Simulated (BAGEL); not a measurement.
# B3LYP/6-31G(d) (density fitting with qzvpp-jkfit, spherical functions) run of SiH3BrO2 (SMILES O[SiH](O)Br)

What is the energy change on altering one bond length of SiH3BrO2 at B3LYP/6-31G* (density fitting with qzvpp-jkfit, spherical functions)? 

Program for the calculation: BAGEL 1.2.2.

5 further runs of the same task are left out: 4 that didn't finish, 1 set aside as unsound or not needed. Runs told in other sessions of the task aren't counted.

## 1. The system as given

SiH3BrO2 has 7 atoms, charge 0, and is taken as a singlet. As SMILES, `O[SiH](O)Br`. Geometry: relaxed at PBE0-D4/def2-TZVP. This is one conformer, not always the lowest.

Bond lengths: O1–Si2 1.621 Å, Si2–O3 1.631 Å, Si2–Br4 2.230 Å, O1–H5 0.959 Å, Si2–H6 1.469 Å, O3–H7 0.958 Å. Angles: O1–Si2–O3 109.9°, O1–Si2–Br4 111.9°, O3–Si2–Br4 107.4°, O1–Si2–H6 106.2°, O3–Si2–H6 113.6°, Br4–Si2–H6 107.9°, Si2–O1–H5 118.6°, Si2–O3–H7 117.9°.

## 2. A single-point energy at B3LYP/6-31G(d) (density fitting with qzvpp-jkfit, spherical functions)

dft.json reads:

```json
{ "bagel": [

{
  "title": "molecule",
  "basis": "6-31gs.json",
  "df_basis": "qzvpp-jkfit",
  "angstrom": true,
  "geometry": [
    { "atom": "O", "xyz": [    0.103900,    1.557700,   -0.261800 ] },
    { "atom": "Si", "xyz": [    0.123700,    0.058100,    0.354300 ] },
    { "atom": "O", "xyz": [    0.760300,   -0.978400,   -0.731700 ] },
    { "atom": "Br", "xyz": [   -1.927700,   -0.665500,    0.845400 ] },
    { "atom": "H", "xyz": [   -0.311100,    1.697600,   -1.115000 ] },
    { "atom": "H", "xyz": [    0.886100,    0.139000,    1.607900 ] },
    { "atom": "H", "xyz": [    0.426000,   -1.876500,   -0.744900 ] }
  ]
},
{
  "title": "ks",
  "xc_func": "b3lyp"
},
{
  "title": "print",
  "file": "orbitals.molden",
  "orbitals": true
}

]}
```

The basis set 6-31G* is read from a file made from the Basis Set Exchange's data (not shown).

Launch:

```sh
$ BAGEL_NUM_THREADS=1 BAGEL dft.json > dft.out
```

Log:

```text
* using 1 threads per process

  ===============================================================
  ===============================================================

  *** Geometry ***

  { "atom" : "O", "xyz" : [      0.196343,      2.943626,     -0.494730 ] },
  { "atom" : "Si", "xyz" : [      0.233759,      0.109793,      0.669530 ] },
  { "atom" : "O", "xyz" : [      1.436759,     -1.848908,     -1.382713 ] },
  { "atom" : "Br", "xyz" : [     -3.642825,     -1.257613,      1.597574 ] },
  { "atom" : "H", "xyz" : [     -0.587894,      3.207999,     -2.107045 ] },
  { "atom" : "H", "xyz" : [      1.674486,      0.262672,      3.038491 ] },
  { "atom" : "H", "xyz" : [      0.805023,     -3.546071,     -1.407657 ] },

  Number of auxiliary basis functions:      602

  Since a DF basis is specified, we compute 2- and 3-index integrals:
    o Being stored without compression. Storage requirement is 0.034 GB

  Number of basis functions:       84
  Number of electrons      :       68

    * METHOD: MOLECULE                             0.43

  *** Kohn-Sham DFT ***

    * Removing 12763 points whose weight is below 1.00e-10
    * Grid points: 91579

  === Nuclear Repulsion ===
   339.8016654385

       - DIIS with orbital gradients will be used.

  === KS iteration (b3lyp / 6-31gs.json) ===
      0      -2851.72873977          0.24152534           0.46
      1      -2523.70077253          0.25746501           0.43
      2      -2733.98444311          0.14761843           0.43
      3      -2840.36180218          0.18067385           0.42
      4      -3004.25470091          0.11600190           0.42
      5      -3015.07549624          0.03090313           0.43
      6      -3015.59562002          0.01717251           0.43
      7      -3015.36242428          0.02065008           0.44
      8      -3015.51788298          0.01754653           0.43
      9      -3015.73851396          0.00263030           0.43
     10      -3015.74193520          0.00073549           0.43
     11      -3015.74217633          0.00022340           0.44
     12      -3015.74219711          0.00015123           0.44
     13      -3015.74220904          0.00001790           0.43
     14      -3015.74220923          0.00000940           0.43
     15      -3015.74220928          0.00000212           0.43
     16      -3015.74220928          0.00000122           0.43
     17      -3015.74220928          0.00000032           0.43
     18      -3015.74220928          0.00000016           0.43
     19      -3015.74220928          0.00000011           0.43
     20      -3015.74220928          0.00000001           0.43
     21      -3015.74220928          0.00000001           0.44
     22      -3015.74220928          0.00000000           0.43
    * SCF iteration converged.

    * Permanent dipole moment:
           (   -0.046784,     0.334570,     0.504718) a.u.

    * METHOD: KS                                  10.37

    * METHOD: PRINT                                0.02

  ===============================================================
```

Wall time 11 s (1 thread of Arm Neoverse V1, shared host); peak memory 0.43 GiB.

## 3. The distorted shape at the same level

dft.json reads:

```json
{ "bagel" : [

{
  "title" : "molecule",
  "basis" : "6-31gs.json",
  "df_basis" : "qzvpp-jkfit",
  "angstrom" : true,
  "geometry" : [
    { "atom" : "O", "xyz" : [    0.154062,    1.692462,   -0.259819 ] },
    { "atom" : "Si", "xyz" : [    0.173862,    0.192862,    0.356281 ] },
    { "atom" : "O", "xyz" : [    0.810462,   -0.843638,   -0.729719 ] },
    { "atom" : "Br", "xyz" : [   -1.877538,   -0.530738,    0.847381 ] },
    { "atom" : "H", "xyz" : [   -0.260938,    1.832362,   -1.113019 ] },
    { "atom" : "H", "xyz" : [    0.936262,    0.273762,    1.609881 ] },
    { "atom" : "H", "xyz" : [    0.426000,   -1.876500,   -0.744900 ] }
  ]
},
{
  "title" : "ks",
  "xc_func" : "b3lyp"
},
{
  "title" : "print",
  "file" : "orbitals.molden",
  "orbitals" : true
}

]}
```

The basis set 6-31G* is read from a file made from the Basis Set Exchange's data (not shown).

Launch:

```sh
$ BAGEL_NUM_THREADS=1 BAGEL dft.json > dft.out
```

Log:

```text
* using 1 threads per process

  ===============================================================
  ===============================================================

  *** Geometry ***

  { "atom" : "O", "xyz" : [      0.291135,      3.198290,     -0.490987 ] },
  { "atom" : "Si", "xyz" : [      0.328552,      0.364456,      0.673274 ] },
  { "atom" : "O", "xyz" : [      1.531551,     -1.594245,     -1.378969 ] },
  { "atom" : "Br", "xyz" : [     -3.548033,     -1.002949,      1.601318 ] },
  { "atom" : "H", "xyz" : [     -0.493101,      3.462662,     -2.103301 ] },
  { "atom" : "H", "xyz" : [      1.769279,      0.517335,      3.042234 ] },
  { "atom" : "H", "xyz" : [      0.805023,     -3.546071,     -1.407657 ] },

  Number of auxiliary basis functions:      602

  Since a DF basis is specified, we compute 2- and 3-index integrals:
    o Being stored without compression. Storage requirement is 0.034 GB

  Number of basis functions:       84
  Number of electrons      :       68

    * METHOD: MOLECULE                             0.44

  *** Kohn-Sham DFT ***

    * Removing 12599 points whose weight is below 1.00e-10
    * Grid points: 91743

  === Nuclear Repulsion ===
   338.9787186438

       - DIIS with orbital gradients will be used.

  === KS iteration (b3lyp / 6-31gs.json) ===
      0      -2851.50485928          0.23840407           0.48
      1      -2523.97465412          0.26087720           0.45
      2      -2734.46854332          0.14986617           0.47
      3      -2840.08446765          0.17925567           0.45
      4      -3005.42820673          0.11498224           0.43
      5      -3015.36541935          0.03239188           0.42
      6      -3015.58231453          0.02220274           0.44
      7      -3013.87477300          0.04677785           0.42
      8      -3015.46220057          0.01990118           0.42
      9      -3015.72762646          0.00161648           0.41
     10      -3015.72880886          0.00117114           0.43
     11      -3015.72956894          0.00035083           0.44
     12      -3015.72962298          0.00006825           0.43
     13      -3015.72962567          0.00001820           0.43
     14      -3015.72962581          0.00000905           0.44
     15      -3015.72962586          0.00000166           0.42
     16      -3015.72962587          0.00000123           0.43
     17      -3015.72962587          0.00000037           0.44
     18      -3015.72962587          0.00000020           0.44
     19      -3015.72962587          0.00000005           0.45
     20      -3015.72962587          0.00000004           0.44
     21      -3015.72962587          0.00000001           0.45
    * SCF iteration converged.

    * Permanent dipole moment:
           (   -0.042226,     0.395463,     0.520697) a.u.

    * METHOD: KS                                  10.04

    * METHOD: PRINT                                0.02

  ===============================================================
```

Wall time 11 s (1 thread of Arm Neoverse V1, shared host); peak memory 0.43 GiB.

## 4. Outcome

At B3LYP/6-31G* (density fitting with qzvpp-jkfit, spherical functions):

```
                                                         quantity           value
                                        first shape: total energy  -3015.74221 Eh
                                       first shape: dipole moment          1.54 D
                                         first shape: HOMO energy        -8.20 eV
                                         first shape: LUMO energy         0.72 eV
                                       first shape: HOMO–LUMO gap         8.92 eV
                                    distorted shape: total energy  -3015.72963 Eh
                                   distorted shape: dipole moment          1.67 D
                                     distorted shape: HOMO energy        -8.16 eV
                                     distorted shape: LUMO energy         0.13 eV
                                   distorted shape: HOMO–LUMO gap         8.28 eV
energy change with the O3–H7 bond stretched from 0.958 to 1.102 Å        0.342 eV
```

In words: With the O3–H7 bond stretched from 0.958 to 1.102 Å the energy rises by 0.34 eV (7.9 kcal/mol). The first shape isn't relaxed at this level, so the change isn't measured from a minimum.
